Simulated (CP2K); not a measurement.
# CH4OZn (SMILES [CH3][Zn][OH]): SOS-MP2/ccGRB-D (density fitting, core potential, ngrids 4, quadrature points 8, wfc cutoff 150 Ry)

Aim: the energy difference between two shapes of CH4OZn at SOS-MP2/ccGRB-D (density fitting, core potential, ngrids 4, quadrature points 8, wfc cutoff 150 Ry), from 2 runs. 

The results are computed with CP2K 2026.2.

2 further runs of the same task are left out: 2 set aside as unsound or not needed.

## Step 1: The structure to begin with

CH4OZn: 7 atoms, total charge 0, spin state singlet. SMILES: `[CH3][Zn][OH]`. Geometry: relaxed at PBE0-D4/def2-TZVP.

Bond lengths: C1–Zn2 1.920 Å, Zn2–O3 1.780 Å, C1–H4 1.092 Å, C1–H5 1.092 Å, C1–H6 1.092 Å, O3–H7 0.958 Å. Angles: C1–Zn2–O3 176.0°, Zn2–C1–H4 110.6°, Zn2–C1–H5 110.6°, Zn2–C1–H6 110.6°, Zn2–O3–H7 117.0°, H4–C1–H5 108.4°, H4–C1–H6 108.3°, H5–C1–H6 108.3°.

## Step 2: The energy at SOS-MP2/ccGRB-D (density fitting, core potential, ngrids 4, quadrature points 8, wfc cutoff 150 Ry)

Contents of molecule.xyz:

```xyz
7

C     -0.984000     0.656300    -0.330100
Zn     0.573500    -0.400800     0.047300
O      2.028700    -1.399800     0.276400
H     -1.755800     0.047700    -0.805700
H     -0.734800     1.481900    -0.999900
H     -1.397000     1.075000     0.590000
H      2.330400    -1.528500     1.176300
```

Contents of molecule.inp:

```
&GLOBAL
 PROJECT molecule
 RUN_TYPE ENERGY
 PRINT_LEVEL MEDIUM
&END GLOBAL
&FORCE_EVAL
 METHOD Quickstep
 &DFT
  BASIS_SET_FILE_NAME BASIS_ccGRB_UZH
  POTENTIAL_FILE_NAME GTH_POTENTIALS
  AUTO_BASIS RI_AUX MEDIUM
  &QS
   METHOD GAPW
   EPS_DEFAULT 1.0E-10
  &END QS
  &MGRID
   CUTOFF 280
   REL_CUTOFF 40
   NGRIDS 4
  &END MGRID
  &POISSON
   PERIODIC NONE
   POISSON_SOLVER WAVELET
  &END POISSON
  &SCF
   SCF_GUESS ATOMIC
   EPS_SCF 1.0E-06
   MAX_SCF 40
   &OT
    MINIMIZER DIIS
    PRECONDITIONER FULL_ALL
   &END OT
   &OUTER_SCF
    EPS_SCF 1.0E-06
    MAX_SCF 5
   &END OUTER_SCF
  &END SCF
  &XC
   &XC_FUNCTIONAL NONE
   &END XC_FUNCTIONAL
   &HF
    FRACTION 1
    &SCREENING
     EPS_SCHWARZ 1.0E-09
    &END SCREENING
    &MEMORY
     MAX_MEMORY 1050
    &END MEMORY
   &END HF
   &WF_CORRELATION
    &RI_SOS_MP2
     QUADRATURE_POINTS 8
    &END RI_SOS_MP2
    SCALE_S 1.3
    MEMORY 900
    &INTEGRALS
     ERI_METHOD GPW
     &WFC_GPW
      CUTOFF 150
      REL_CUTOFF 35
     &END WFC_GPW
    &END INTEGRALS
   &END WF_CORRELATION
  &END XC
  &PRINT
   &MOMENTS
    PERIODIC F
    REFERENCE COM
    MAX_MOMENT 1
   &END MOMENTS
   &MO_CUBES
    NLUMO 5
    NHOMO -1
    WRITE_CUBE F
   &END MO_CUBES
   &HIRSHFELD OFF
   &END HIRSHFELD
  &END PRINT
 &END DFT
 &SUBSYS
  &CELL
   ABC 11.1 11.1 11.1
   PERIODIC NONE
  &END CELL
  &TOPOLOGY
   COORD_FILE_NAME molecule.xyz
   COORD_FILE_FORMAT XYZ
   &CENTER_COORDINATES
   &END CENTER_COORDINATES
  &END TOPOLOGY
  &KIND C
   BASIS_SET ccGRB-D-q4
   POTENTIAL GTH-BLYP-q4
  &END KIND
  &KIND Zn
   BASIS_SET ccGRB-D-q12
   POTENTIAL GTH-BLYP-q12
  &END KIND
  &KIND O
   BASIS_SET ccGRB-D-q6
   POTENTIAL GTH-BLYP-q6
  &END KIND
  &KIND H
   BASIS_SET ccGRB-D-q1
   POTENTIAL GTH-BLYP-q1
  &END KIND
 &END SUBSYS
&END FORCE_EVAL
```

Run with:

```console
$ OMP_NUM_THREADS=1 cp2k.psmp -i molecule.inp -o molecule.out
```

Standard output:

```text
CP2K| version string:                                       CP2K version 2026.2
[...]
 GLOBAL| Method name                                                        CP2K
[...]
 GLOBAL| Run type                                                         ENERGY
[...]
 DFT| Spin restricted Kohn-Sham (RKS) calculation                            RKS
 DFT| Multiplicity                                                             1
[...]
 DFT| Charge                                                                   0
[...]
 QS| Method:                                                                GAPW
[...]
 QS| Density cutoff [a.u.]:                                                140.0
[...]
 QS| Relative density cutoff [a.u.]:                                        20.0
[...]
                             - Atoms:                                          7
[...]
                             - Spherical basis functions:                     68
[...]
 Number of electrons:                                                         26
[...]
     1 OT DIIS     0.15E+00    5.3     0.07492625       -80.0673360485 -8.01E+01
[...]
    20 OT DIIS     0.15E+00    0.7     0.00000068       -81.5349049028 -2.07E-10
  *** SCF run converged in    20 steps ***
[...]
  Overlap energy of the core charge distribution:               0.00000099604095
  Self energy of the core charge distribution:               -140.36284733768204
  Core Hamiltonian energy:                                     43.35888589822471
  Hartree energy:                                              78.37313584253248
  Exchange-correlation energy:                                  0.00000000000000
  Hartree-Fock Exchange energy:                               -12.79588651409733
[...]
                     Mulliken Population Analysis
 #  Atom  Element  Kind  Atomic population                           Net charge
       1     C        1          4.307415                             -0.307415
       2     Zn       2         11.376388                              0.623612
       3     O        3          6.739016                             -0.739016
       4     H        4          0.919594                              0.080406
       5     H        4          0.919508                              0.080492
       6     H        4          0.921727                              0.078273
       7     H        4          0.816350                              0.183650
 # Total charge                             26.000000                  0.000000
[...]
  Dipole moment [Debye]
    X= -0.1239054E+01 Y=  0.9808834E+00 Z=  0.1217001E+01  Total=      1.9946122
[...]
 WARNING : did not converge in ot_eigensolver
 number of iterations          299  exceeded maximum
 current gradient / target gradient   7.3270284283022099E-005  /    1.0000000000000001E-005
[...]
 HOMO - LUMO gap [eV] :   14.377453
[...]
 *** WARNING in pw/ps_wavelet_methods.F:234 :: Density non-zero on the ***
 *** edges of the unit cell: wrong results in WAVELET solver           ***
[...]
 ENERGY| Total FORCE_EVAL ( QS ) energy [hartree]            -82.013530217689109
[...]
```

Run time: 2.6 min. Hardware: 1 thread of Arm Neoverse V1, shared host; peak memory 0.72 GiB.

## Step 3: The distorted shape, same level

Contents of molecule.xyz:

```xyz
7

C     -1.003012     0.467356    -0.477417
Zn     0.503250    -0.459955     0.243162
O      2.178593    -1.341193     0.312370
H     -1.823015     0.100300    -0.896976
H     -0.664167     1.312935    -1.036236
H     -1.378214     0.895606     0.591163
H      2.329086    -1.406500     1.360908
```

Contents of mol.inp:

```
&GLOBAL
  PROJECT_NAME mol
  RUN_TYPE ENERGY
  PRINT_LEVEL MEDIUM
&END GLOBAL

&FORCE_EVAL
  METHOD QUICKSTEP
  &DFT
    BASIS_SET_FILE_NAME BASIS_ccGRB_UZH
    POTENTIAL_FILE_NAME GTH_POTENTIALS
    AUTO_BASIS RI_AUX MEDIUM
    CHARGE 0
    MULTIPLICITY 1
    &QS
      METHOD GAPW
      EPS_DEFAULT 1.0E-10
    &END QS
    &MGRID
      CUTOFF 280
      REL_CUTOFF 40
      NGRIDS 4
    &END MGRID
    &POISSON
      PERIODIC NONE
      POISSON_SOLVER WAVELET
    &END POISSON
    &SCF
      SCF_GUESS ATOMIC
      EPS_SCF 1.0E-06
      MAX_SCF 40
      &OT ON
        MINIMIZER DIIS
        PRECONDITIONER FULL_ALL
      &END OT
      &OUTER_SCF
        EPS_SCF 1.0E-06
        MAX_SCF 5
      &END OUTER_SCF
    &END SCF
    &XC
      &XC_FUNCTIONAL NONE
      &END XC_FUNCTIONAL
      &HF
        FRACTION 1
        &SCREENING
          EPS_SCHWARZ 1.0E-09
          SCREEN_ON_INITIAL_P F
        &END SCREENING
        &INTERACTION_POTENTIAL
          POTENTIAL_TYPE COULOMB
        &END INTERACTION_POTENTIAL
        &MEMORY
          MAX_MEMORY 1050
        &END MEMORY
      &END HF
      &WF_CORRELATION
        &RI_SOS_MP2
          QUADRATURE_POINTS 8
        &END RI_SOS_MP2
        SCALE_S 1.3
        MEMORY 900
        &INTEGRALS
          ERI_METHOD GPW
          &WFC_GPW
            CUTOFF 150
            REL_CUTOFF 35
          &END WFC_GPW
        &END INTEGRALS
      &END WF_CORRELATION
    &END XC
    &PRINT
      &MOMENTS
        PERIODIC F
        REFERENCE COM
        MAX_MOMENT 1
      &END MOMENTS
      &MO_CUBES
        NLUMO 5
        NHOMO -1
        WRITE_CUBE F
      &END MO_CUBES
      &HIRSHFELD OFF
      &END HIRSHFELD
    &END PRINT
  &END DFT
  &SUBSYS
    &CELL
      ABC [angstrom] 11.2 11.2 11.2
      PERIODIC NONE
    &END CELL
    &TOPOLOGY
      COORD_FILE_NAME molecule.xyz
      COORD_FILE_FORMAT XYZ
      &CENTER_COORDINATES
      &END CENTER_COORDINATES
    &END TOPOLOGY
    &KIND C
      BASIS_SET ccGRB-D-q4
      POTENTIAL GTH-BLYP-q4
    &END KIND
    &KIND Zn
      BASIS_SET ccGRB-D-q12
      POTENTIAL GTH-BLYP-q12
    &END KIND
    &KIND O
      BASIS_SET ccGRB-D-q6
      POTENTIAL GTH-BLYP-q6
    &END KIND
    &KIND H
      BASIS_SET ccGRB-D-q1
      POTENTIAL GTH-BLYP-q1
    &END KIND
  &END SUBSYS
&END FORCE_EVAL
```

Run with:

```console
$ OMP_NUM_THREADS=1 cp2k.psmp -i mol.inp -o mol.out
```

Standard output (excerpt; [...] marks lines left out):

```text
CP2K| version string:                                       CP2K version 2026.2
[...]
 GLOBAL| Method name                                                        CP2K
[...]
 GLOBAL| Run type                                                         ENERGY
[...]
 DFT| Spin restricted Kohn-Sham (RKS) calculation                            RKS
 DFT| Multiplicity                                                             1
[...]
 DFT| Charge                                                                   0
[...]
 QS| Method:                                                                GAPW
[...]
 QS| Density cutoff [a.u.]:                                                140.0
[...]
 QS| Relative density cutoff [a.u.]:                                        20.0
[...]
                             - Atoms:                                          7
[...]
                             - Spherical basis functions:                     68
[...]
 Number of electrons:                                                         26
[...]
     1 OT DIIS     0.15E+00    5.4     0.10966942       -79.7617878039 -7.98E+01
[...]
    25 OT DIIS     0.15E+00    0.7     0.00000100       -81.4873525534 -5.27E-11
  *** SCF run converged in    25 steps ***
[...]
  Overlap energy of the core charge distribution:               0.00000453116810
  Self energy of the core charge distribution:               -140.36284733768204
  Core Hamiltonian energy:                                     43.15597786928202
  Hartree energy:                                              78.48022216954200
  Exchange-correlation energy:                                  0.00000000000000
  Hartree-Fock Exchange energy:                               -12.72621729346493
[...]
                     Mulliken Population Analysis
 #  Atom  Element  Kind  Atomic population                           Net charge
       1     C        1          4.284191                             -0.284191
       2     Zn       2         11.429131                              0.570869
       3     O        3          6.742667                             -0.742667
       4     H        4          0.909788                              0.090212
[...]
  Dipole moment [Debye]
    X= -0.2025008E+01 Y=  0.1194621E+01 Z=  0.2064217E+01  Total=      3.1287004
[...]
 HOMO - LUMO gap [eV] :   13.167731
[...]
 ENERGY| Total FORCE_EVAL ( QS ) energy [hartree]            -81.975190003158033
[...]
```

Wall time 3.3 min (1 thread of Arm Neoverse V1, shared host); peak memory 0.76 GiB.

## Step 4: Outcome

At SOS-MP2/ccGRB-D (density fitting, core potential, ngrids 4, quadrature points 8, wfc cutoff 150 Ry):

| quantity | value |
| --- | --- |
| first shape: total energy | -82.01353 Eh |
| first shape: dipole moment (of the density that the program reports) | 1.99 D |
| first shape: HOMO energy (Hartree–Fock orbitals) | -11.61 eV |
| first shape: LUMO energy (Hartree–Fock orbitals) | 2.77 eV |
| first shape: HOMO–LUMO gap (Hartree–Fock orbitals) | 14.38 eV |
| first shape: correlation energy | -478.6 mEh |
| distorted shape: total energy | -81.97519 Eh |
| distorted shape: dipole moment (of the density that the program reports) | 3.13 D |
| distorted shape: HOMO energy (Hartree–Fock orbitals) | -11.29 eV |
| distorted shape: LUMO energy (Hartree–Fock orbitals) | 1.88 eV |
| distorted shape: HOMO–LUMO gap (Hartree–Fock orbitals) | 13.17 eV |
| distorted shape: correlation energy | -487.8 mEh |
| energy change with the atoms displaced | 1.043 eV |

In words: With the atoms displaced the energy rises by 1.04 eV (24 kcal/mol). The first shape isn't relaxed at this level, so the change isn't measured from a minimum.
